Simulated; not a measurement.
# As2S: what a guessed cell relaxes into, part 3 of 3

The task: take a trial cell of As2S to zero force and stress.

DFT PBE, scalar-relativistic, plane waves, PAW. Earlier steps stand in the parts before.

**5. Changed: xc revpbe**

input.yaml

```yaml
crystal:
  lattice:
    - [4.7293203063, 0.0, 0.0]
    - [-2.3646601531, 4.0957115279, 0.0]
    - [0.0, 0.0, 5.675567706]
  atoms:
    - { symbol: As, position: [0.3333333333, 0.6666666667, 0.25] }
    - { symbol: As, position: [0.6666666667, 0.3333333333, 0.75] }
    - { symbol: As, position: [0.0, 0.0, 0.0] }
    - { symbol: As, position: [0.0, 0.0, 0.5] }
    - { symbol: S, position: [0.3333333333, 0.6666666667, 0.75] }
    - { symbol: S, position: [0.6666666667, 0.3333333333, 0.25] }
basis:
  ecutwfc: 420
kpoints:
  mp_grid: { grid: [12, 12, 8] }
hamiltonian:
  xc: revpbe
scf:
  occupations: { method: gaussian, width: 0.1 }
output:
  forces: true
  eigenvalues: true
  stress: true
relax:
  adjacent_minimum: "off"
  f_tol: 0.01
  max_steps: 80
  cell: { stress_tol: 0.05 }
```

On the command line:

```
$ dft run input.yaml --threads 1 --pin off --max-ram 2560MiB --backend cpu --events-out ev --progress --plain --runs-dir out
```

Output:

```text
Warning: RAYON_NUM_THREADS=1 ignored (pool sized by the plan → 1); use --threads N
Engine: dft, x86_64-unknown-linux-gnu
Pseudopotentials: kind: paw
Pseudopotential: As, paw, valence charge 15, recommended cutoff 420 eV (normal), As.paw
Pseudopotential: S, paw, valence charge 6, recommended cutoff 420 eV (normal), S.paw
Functional definition: revPBE
  parameter kappa = 1.245
  parameter beta = 0.06672455060314922
  exchange = pbe_x(kappa = kappa, mu = beta*pi^2/3)
  correlation = pbe_c(beta = beta)
Crystal: 6 atoms, lattice volume = 109.935 Å³
Basis set: ecut = 420 eV, 2173 PW (Γ), exchange–correlation on 64×64×80 points (8 copies of the dense FFT grid, shifted against one another)
Bands: 44, of which v1, the nominal top of the filled ones, is band 36 counted from 1 (35 counted from 0)
Symmetry: 24 space group operations
Space group: P63/mmc (ITA 194), of the structure as read, at distance tolerance 4.8e-5 Å
k-points: 95 of 1152
Non-local potential: As, projectors of the file, l = 0: 2, l = 1: 2, l = 2: 3, l = 3: 1
Non-local potential: S, projectors of the file, l = 0: 2, l = 1: 2, l = 2: 2
PAW form: soft (Blöchl's): semilocal exchange-correlation on the pseudo side does not see the compensation charge
PAW frozen core: As, regenerated for the run's functional, and the local potential with it (the file was generated under x = pbe(κ = 0.804, μ = 0.2195149727645171), c = pbe(β = 0.06672455060314922))
PAW frozen core: S, regenerated for the run's functional, and the local potential with it (the file was generated under x = pbe(κ = 0.804, μ = 0.2195149727645171), c = pbe(β = 0.06672455060314922))
PAW one-centre angular grid: As, 590 points (default); XC on 64 Gauss nodes
PAW one-centre angular grid: S, 110 points (default); XC on 64 Gauss nodes
Initial density: superposition of atomic densities (neutral atoms: chi_scale 0, normalization atom), corrected by the library's trained network
Initial wavefunctions: pseudopotential atomic-orbital guess
Functional: x = revpbe(κ = 1.245, μ = 0.2195149727645171), c = pbe(β = 0.06672455060314922)
SCF iter   1: F=—  HF=-21246.504195 eV  |F-HF|=—  |Δ(HF+E_count)|=         —  Δρ=2.70e-3  dr2=8.15e-3  ethr=1.77e-3  ⟨swp⟩=6.5  Hψ=15695  notcnv=0
preconditioner: auto → Kerker (q_TF=auto, 2.542 Å⁻¹)  [metal: Δε(μ)=0.015 eV  Ē_g=8.502 eV  σ=0.100 eV  W_gap=0.08  n_scr=22 (ndim 8)  ℏωp=20.0 eV  f_vac=0.000  D(μ)=3.98/eV (n_scr^D=22)]
SCF iter   2: F=—  HF=-21246.503863 eV  |F-HF|=—  |Δ(HF+E_count)|=   3.32e-4  Δρ=1.73e-3  dr2=4.09e-3  ethr=1.13e-5  ⟨swp⟩=1.8  Hψ=5150  notcnv=0
SCF iter   3: F=—  HF=-21246.504220 eV  |F-HF|=—  |Δ(HF+E_count)|=   3.57e-4  Δρ=3.68e-4  dr2=2.59e-4  ethr=5.68e-6  ⟨swp⟩=2.3  Hψ=5194  notcnv=0
SCF iter   4: F=—  HF=-21246.504073 eV  |F-HF|=—  |Δ(HF+E_count)|=   1.47e-4  Δρ=1.69e-4  dr2=2.61e-5  ethr=3.59e-7  ⟨swp⟩=2.2  Hψ=7358  notcnv=0
SCF iter   5: F=—  HF=-21246.504229 eV  |F-HF|=—  |Δ(HF+E_count)|=   1.56e-4  Δρ=2.65e-5  dr2=6.71e-7  ethr=3.63e-8  ⟨swp⟩=2.0  Hψ=5550  notcnv=0
SCF iter   6: F=-21246.504229 eV  HF=-21246.504229 eV  |F-HF|=1.17e-8  |Δ(HF+E_count)|=   1.73e-7  Δρ=9.06e-6  dr2=8.89e-8  ethr=1.39e-10  ⟨swp⟩=6.9  Hψ=18235  notcnv=0
SCF 1 converged in 6 iterations: F = -21246.504229 eV  dr2 = 8.89e-8
relax step   1: F+E_penalty+E_count = -21246.50422911 eV  Δ(F+E_penalty+E_count) = +0.000e0 eV  max|allowed force component| = 6.476e-17 eV/Å  Δτ_max = 0.0000 Å  P = +1.157 GPa  Ω = 109.935 Å³  (6 SCF iters, dr2 threshold 1.00e-7 eV, accepted)
Crystal: 6 atoms, lattice volume = 112.451 Å³
Basis set: ecut = 420 eV, 2215 PW (Γ), exchange–correlation on 64×64×80 points (8 copies of the dense FFT grid, shifted against one another)
Initial density: handed on by an earlier stage of this run
Initial wavefunctions: those handed on with the density
iter 1 solved again at ethr=5.72e-6 eV; its pass at ethr=3.10e-3 eV (dr2=4.12e-3 eV) is discarded
SCF iter   1: F=—  HF=-21246.555477 eV  |F-HF|=—  |Δ(HF+E_count)|=         —  Δρ=1.62e-3  dr2=3.96e-3  ethr=5.72e-6  ⟨swp⟩=2.0  Hψ=22204  notcnv=0
preconditioner: auto → Kerker (q_TF=auto, 2.533 Å⁻¹)  [metal: Δε(μ)=0.019 eV  Ē_g=8.381 eV  σ=0.100 eV  W_gap=0.11  n_scr=22 (ndim 8)  ℏωp=19.8 eV  f_vac=0.000  D(μ)=3.91/eV (n_scr^D=22)]
SCF iter   2: F=—  HF=-21246.555006 eV  |F-HF|=—  |Δ(HF+E_count)|=   4.70e-4  Δρ=9.84e-4  dr2=1.58e-3  ethr=5.51e-6  ⟨swp⟩=1.0  Hψ=4180  notcnv=0
SCF iter   3: F=—  HF=-21246.554714 eV  |F-HF|=—  |Δ(HF+E_count)|=   2.92e-4  Δρ=1.35e-4  dr2=2.35e-5  ethr=2.19e-6  ⟨swp⟩=2.0  Hψ=5323  notcnv=0
SCF iter   4: F=—  HF=-21246.554823 eV  |F-HF|=—  |Δ(HF+E_count)|=   1.09e-4  Δρ=8.40e-5  dr2=5.42e-6  ethr=3.27e-8  ⟨swp⟩=2.0  Hψ=7621  notcnv=0
iter 5 did not close the SCF: its close was put off for the readings that it lacked (scf_convergence_deferred on its scf_iter line)
SCF iter   5: F=-21246.554824 eV  HF=-21246.554824 eV  |F-HF|=1.39e-7  |Δ(HF+E_count)|=   7.51e-7  Δρ=1.32e-5  dr2=3.23e-7  ethr=7.53e-9  ⟨swp⟩=2.5  Hψ=7701  notcnv=0
SCF iter   6: F=-21246.554824 eV  HF=-21246.554824 eV  |F-HF|=6.58e-9  |Δ(HF+E_count)|=   1.59e-8  Δρ=3.44e-6  dr2=1.18e-8  ethr=4.48e-10  ⟨swp⟩=2.0  Hψ=14505  notcnv=0
SCF 2 converged in 6 iterations: F = -21246.554824 eV  dr2 = 1.18e-8
relax step   2: F+E_penalty+E_count = -21246.55482419 eV  Δ(F+E_penalty+E_count) = -5.060e-2 eV  max|allowed force component| = 1.465e-16 eV/Å  Δτ_max = 0.0000 Å  P = -0.349 GPa  Ω = 112.451 Å³  energy of the carried Pulay correction = -2.981e-4 eV  (6 SCF iters, dr2 threshold 6.00e-7 eV, accepted)
Crystal: 6 atoms, lattice volume = 111.423 Å³
Basis set: ecut = 420 eV, 2171 PW (Γ), exchange–correlation on 64×64×80 points (8 copies of the dense FFT grid, shifted against one another)
iter 1 solved again at ethr=1.72e-5 eV; its pass at ethr=3.10e-3 eV (dr2=1.24e-2 eV) is discarded
SCF iter   1: F=—  HF=-21246.646722 eV  |F-HF|=—  |Δ(HF+E_count)|=         —  Δρ=3.04e-3  dr2=1.26e-2  ethr=1.72e-5  ⟨swp⟩=1.3  Hψ=23267  notcnv=0
preconditioner: auto → Kerker (q_TF=auto, 2.537 Å⁻¹)  [metal: Δε(μ)=0.004 eV  Ē_g=8.529 eV  σ=0.100 eV  W_gap=0.02  n_scr=22 (ndim 8)  ℏωp=19.9 eV  f_vac=0.000  D(μ)=3.96/eV (n_scr^D=22)]
SCF iter   2: F=—  HF=-21246.645446 eV  |F-HF|=—  |Δ(HF+E_count)|=   1.28e-3  Δρ=1.87e-3  dr2=5.16e-3  ethr=1.72e-5  ⟨swp⟩=1.0  Hψ=4180  notcnv=0
SCF iter   3: F=—  HF=-21246.644675 eV  |F-HF|=—  |Δ(HF+E_count)|=   7.70e-4  Δρ=2.62e-4  dr2=7.99e-5  ethr=7.16e-6  ⟨swp⟩=2.0  Hψ=5645  notcnv=0
SCF iter   4: F=—  HF=-21246.644669 eV  |F-HF|=—  |Δ(HF+E_count)|=   5.83e-6  Δρ=8.27e-5  dr2=1.07e-5  ethr=1.11e-7  ⟨swp⟩=2.0  Hψ=6675  notcnv=0
SCF iter   5: F=—  HF=-21246.644662 eV  |F-HF|=—  |Δ(HF+E_count)|=   7.60e-6  Δρ=3.60e-5  dr2=2.10e-6  ethr=1.49e-8  ⟨swp⟩=2.0  Hψ=6649  notcnv=0
SCF iter   6: F=-21246.644662 eV  HF=-21246.644662 eV  |F-HF|=1.93e-8  |Δ(HF+E_count)|=   9.87e-8  Δρ=1.18e-5  dr2=1.47e-7  ethr=8.33e-10  ⟨swp⟩=6.8  Hψ=18525  notcnv=0
SCF 3 converged in 6 iterations: F = -21246.644662 eV  dr2 = 1.47e-7
relax step   3: F+E_penalty+E_count = -21246.64466179 eV  Δ(F+E_penalty+E_count) = -8.984e-2 eV  max|allowed force component| = 1.265e-16 eV/Å  Δτ_max = 0.0000 Å  P = +0.956 GPa  Ω = 111.423 Å³  energy of the carried Pulay correction = -2.013e-4 eV  (6 SCF iters, dr2 threshold 6.00e-7 eV, accepted)
[... 13 lines left out ...]
relax step   4: F+E_penalty+E_count = -21246.55211270 eV  Δ(F+E_penalty+E_count) = +9.255e-2 eV  max|allowed force component| = 1.817e-16 eV/Å  Δτ_max = 0.0000 Å  P = -3.624 GPa  Ω = 120.864 Å³  energy of the carried Pulay correction = -1.255e-3 eV  (8 SCF iters, dr2 threshold 6.00e-7 eV, rejected (line search))
[... 16 lines left out ...]
relax step   5: F+E_penalty+E_count = -21246.64905246 eV  Δ(F+E_penalty+E_count) = -4.391e-3 eV  max|allowed force component| = 2.318e-17 eV/Å  Δτ_max = 0.0000 Å  P = -0.114 GPa  Ω = 113.222 Å³  energy of the carried Pulay correction = -4.089e-4 eV  (10 SCF iters, accepted)
[... 11 lines left out ...]
relax step   6: F+E_penalty+E_count = -21246.64925787 eV  Δ(F+E_penalty+E_count) = -2.054e-4 eV  max|allowed force component| = 7.233e-17 eV/Å  Δτ_max = 0.0000 Å  P = +0.019 GPa  Ω = 112.957 Å³  energy of the carried Pulay correction = -3.782e-4 eV  (6 SCF iters, dr2 threshold 6.99e-8 eV, accepted)
Basis set: ecut = 420 eV, 2207 PW (Γ), exchange–correlation on 72×72×72 points (8 copies of the dense FFT grid, shifted against one another)
Initial wavefunctions: pseudopotential atomic-orbital guess (no wavefunctions were taken with the density)
iter 1 solved again at ethr=1.79e-8 eV; its pass at ethr=3.10e-3 eV (dr2=1.29e-5 eV) is discarded
SCF iter   1: F=—  HF=-21246.649934 eV  |F-HF|=—  |Δ(HF+E_count)|=         —  Δρ=7.49e-5  dr2=4.13e-7  ethr=1.79e-8  ⟨swp⟩=3.0  Hψ=25896  notcnv=0
preconditioner: auto → Kerker (q_TF=auto, 2.531 Å⁻¹)  [metal: Δε(μ)=0.004 eV  Ē_g=8.454 eV  σ=0.100 eV  W_gap=0.02  n_scr=22 (ndim 8)  ℏωp=19.8 eV  f_vac=0.000  D(μ)=3.93/eV (n_scr^D=22)]
SCF iter   2: F=—  HF=-21246.649978 eV  |F-HF|=—  |Δ(HF+E_count)|=   4.41e-5  Δρ=3.98e-5  dr2=1.37e-7  ethr=5.74e-10  ⟨swp⟩=2.0  Hψ=7613  notcnv=0
SCF iter   3: F=—  HF=-21246.649984 eV  |F-HF|=—  |Δ(HF+E_count)|=   5.70e-6  Δρ=7.02e-6  dr2=5.74e-9  ethr=1.90e-10  ⟨swp⟩=2.0  Hψ=5799  notcnv=0
SCF iter   4: F=—  HF=-21246.649984 eV  |F-HF|=—  |Δ(HF+E_count)|=   1.38e-7  Δρ=1.10e-6  dr2=6.20e-10  ethr=7.97e-12  ⟨swp⟩=2.0  Hψ=7636  notcnv=0
iter 5 did not close the SCF: its close was put off for the readings that it lacked (scf_convergence_deferred on its scf_iter line)
SCF iter   5: F=-21246.649984 eV  HF=-21246.649984 eV  |F-HF|=2.18e-11  |Δ(HF+E_count)|=   2.61e-9  Δρ=1.48e-7  dr2=3.62e-11  ethr=1.00e-12  ⟨swp⟩=2.1  Hψ=5813  notcnv=0
SCF iter   6: F=-21246.649984 eV  HF=-21246.649984 eV  |F-HF|=0.00e0  |Δ(HF+E_count)|=  7.28e-12  Δρ=4.40e-8  dr2=3.87e-12  ethr=1.00e-12  ⟨swp⟩=2.8  Hψ=12535  notcnv=0
SCF 7 converged in 6 iterations: F = -21246.649984 eV  dr2 = 3.87e-12
relax step   7: F+E_penalty+E_count = -21246.64998397 eV  Δ(F+E_penalty+E_count) = -7.261e-4 eV  max|allowed force component| = 7.103e-17 eV/Å  Δτ_max = 0.0000 Å  P = +0.031 GPa  Ω = 112.957 Å³  stress off target by 3.87e-2 GPa  SCF on the basis re-selected at this cell (its energy is not comparable with the rows above)  (6 SCF iters)
basis re-selected at this cell: Δ(F+E_penalty+E_count) = -7.261e-4 eV, ΔP = +0.012 GPa vs the last step (what re-selecting the basis moved, of the pressure what is left beyond the Pulay correction that the steps carried, after the strain that the cell walked since its last selection, with what the two solves' SCF thresholds leave and, on support functions, any second-order correction that the steps lacked; it is no measure of the basis error at this ecutwfc). The dense FFT grid was sized anew with the basis: this SCF ran on 36×36×36 points, the steps before it on 32×32×40, so part of this shift can come from that change (see relax.cell in the input reference). This SCF's stress stands 3.87e-2 GPa from its target on what of the cell is left free (relax.cell.stress_tol is 5.00e-2 GPa) and its largest allowed force component is 7.10e-17 eV/Å (relax.f_tol is 1.00e-2 eV/Å): within both
SCF converged after 6 iterations
Free energy (F): -21246.649984 eV
Harris-Foulkes:  -21246.649984 eV  (|F-HF|=0.00e0)
Internal energy: -21246.630333 eV  (E = F + TS)
E sigma→0 (E₀):  -21246.640158 eV
Entropy (-TS):   -0.019651 eV (-3.275 meV/atom)
Fermi energy:    10.846988 eV
--- Per-component energies (eV) ---
  E_band       = -871.970264
  E_kinetic    = 613.423159
  E_local      = -6661.186864  (includes V_loc(G=0)·N_el)
  E_nonlocal   = -2630.949227
  E_hartree    = 3680.591351
  E_xc         = -508.147900
  E_vxc        = -487.008003  (∫ρ·V_xc dr)
  E_paw        = -8555.922817  (= ΣΔE_a)
  E_vpaw       = 932.568025  (= ΣTr[D̂ρ^β])
  E_aug_tail   = 0.000035  (compensation charges beyond the density's cutoff)
  E_ewald      = -7183.709783
  E_core_change = -0.728287  (= ΣΔE_core)
  E_smearing   = -0.019651  (= −TS)
  E_closure    = -0.000000  (closes the sum)
  Σ components = -21246.649984   (vs F -21246.649984, Δ=0.00e0)
--- Forces (eV/Å), atoms counted from 1 ---
  atom   1  As     0.00000000    -0.00000000     0.00000000
  atom   2  As    -0.00000000     0.00000000     0.00000000
  atom   3  As    -0.00000000     0.00000000    -0.00000000
  atom   4  As     0.00000000     0.00000000     0.00000000
  atom   5  S     -0.00000000     0.00000000     0.00000000
  atom   6  S      0.00000000    -0.00000000     0.00000000
  max |Σ_I F_I| component: 1.79e-17 eV/Å
--- Stress (GPa, compression-positive) ---
        0.027093      -0.000000       0.000000
       -0.000000       0.027093       0.000000
        0.000000       0.000000       0.038696
  P = ⅓ Tr σ = 0.0310 GPa (0.310 kbar)
--- Band table (eV; the first three rows and the last of 95) ---
  k-point 0: bands = ["-25.6737", "-25.6730", "-25.6730", "-25.6726", "-25.6712", "-25.6712", "-25.6676", "-25.6676", "-25.6673", "-25.6673", "-25.3535", "-25.3133", "-25.3133", "-25.3050", "-25.3050", "-25.3013", "-25.3013", "-25.2799", "-25.2799", "-25.2470", "-4.6184", "-1.8298", "0.0075", "0.3409", "1.4018", "2.8079", "5.8020", "5.8020", "5.9562", "6.2617", "6.2617", "6.8458", "6.9037", "8.3520", "8.3520", "10.8930", "10.8930", "11.1354", "11.1354", "14.1619", "14.7183", "14.7183", "15.1316", "15.1316"]
  k-point 1: bands = ["-25.6736", "-25.6729", "-25.6729", "-25.6726", "-25.6713", "-25.6713", "-25.6676", "-25.6676", "-25.6673", "-25.6673", "-25.3494", "-25.3120", "-25.3120", "-25.3048", "-25.3048", "-25.3015", "-25.3015", "-25.2812", "-25.2812", "-25.2511", "-4.5468", "-1.9718", "0.0550", "0.0940", "1.7628", "2.5849", "5.5879", "5.8649", "5.8649", "6.3341", "6.3341", "7.2201", "7.6712", "8.2068", "8.2068", "9.9949", "9.9949", "12.0721", "12.0721", "13.3173", "14.6504", "14.6504", "15.5106", "15.5106"]
  k-point 2: bands = ["-25.6734", "-25.6728", "-25.6728", "-25.6727", "-25.6715", "-25.6715", "-25.6675", "-25.6675", "-25.6673", "-25.6673", "-25.3379", "-25.3084", "-25.3084", "-25.3044", "-25.3044", "-25.3019", "-25.3019", "-25.2848", "-25.2848", "-25.2626", "-4.3336", "-2.3908", "-0.0728", "0.1765", "2.0770", "2.1209", "5.6435", "6.0497", "6.0497", "6.5418", "6.5418", "7.8501", "7.8501", "8.1321", "8.9905", "9.0779", "9.0779", "11.6746", "13.0663", "13.0663", "14.2925", "14.6132", "14.6132", "15.8959"]
  k-point 94: bands = ["-25.6731", "-25.6731", "-25.6721", "-25.6721", "-25.6720", "-25.6720", "-25.6675", "-25.6675", "-25.6672", "-25.6672", "-25.3032", "-25.3032", "-25.3031", "-25.3031", "-25.3002", "-25.3002", "-25.2967", "-25.2967", "-25.2967", "-25.2967", "-2.3747", "-2.3747", "-0.6308", "-0.6308", "-0.4874", "-0.4874", "7.1955", "7.1955", "7.7902", "7.7902", "7.8775", "7.8775", "8.8080", "8.8080", "10.1698", "10.1698", "10.9090", "10.9090", "12.4347", "12.4347", "13.0231", "13.0231", "14.1063", "14.1063"]
--- Relaxed structure (6 steps of the walk, 5 accepted, 1 SCFs on fresh bases) ---
  F+E_penalty+E_count = -21246.64998397 eV   max|allowed force component| = 7.103e-17 eV/Å   (the final SCF, on the basis selected at the relaxed cell)
  cell:  # Å, volume = 112.9565 Å³
    - [4.94337068685295, -3.017395964580037e-11, 0.0]
    - [-2.471685343400343, 4.281084595153071, 0.0]
    - [0.0, 0.0, 5.337457401941716]
  atoms:
    - { symbol: As, position: [0.3333333333333333, 0.6666666666666666, 0.24999999999999997] }
    - { symbol: As, position: [0.6666666666666666, 0.33333333333333337, 0.75] }
    - { symbol: As, position: [3.663218451862129e-36, 5.257442227708035e-35, 1.1311232309860467e-35] }
    - { symbol: As, position: [5.622513691986993e-36, 5.649301275737152e-35, 0.49999999999999994] }
    - { symbol: S, position: [0.3333333333333333, 0.6666666666666666, 0.75] }
    - { symbol: S, position: [0.6666666666666666, 0.33333333333333337, 0.24999999999999997] }
```

It took 50 s on 1 thread of AMD EPYC 9R45 (Zen 5), shared host; peak memory 0.67 GiB.

```csv
run,ending,energy change,pressure (GPa),gap (eV),force (eV/Å),cycles,time
step 4,converged,-,0.0,0.00,0.00,-,60 s
variant,converged,not comparable,0.0,0.00,0.00,-,50 s
```

Total energies don't compare across a change of functional; the final volume goes from 111.03 to 112.96 Å³.

**6. What came out**

The summary covers parts 1 to 3. Changes of volume or cell count from the first structure of part 1.

| quantity | value |
| --- | --- |
| symmetry at the end (tolerance 0.05 Å) | space group P6_3/mmc (No. 194) |
| conventional cell | a = 4.908 Å, b = 4.908 Å, c = 5.323 Å, α = 90.00°, β = 90.00°, γ = 120.00° |
| volume | 18.50 Å³/atom |
| energy over the elements | +0.57 eV/atom |
| gap on the mesh | none (metal) |

**Reading.** The space group P6_3/mmc (No. 194) is kept, and the volume per atom shrinks by 4.9 % from the first guess. The formation energy is positive, so the separate elements lie lower. No finished test with a distortion of lower symmetry is shown, so the end may be a saddle point.
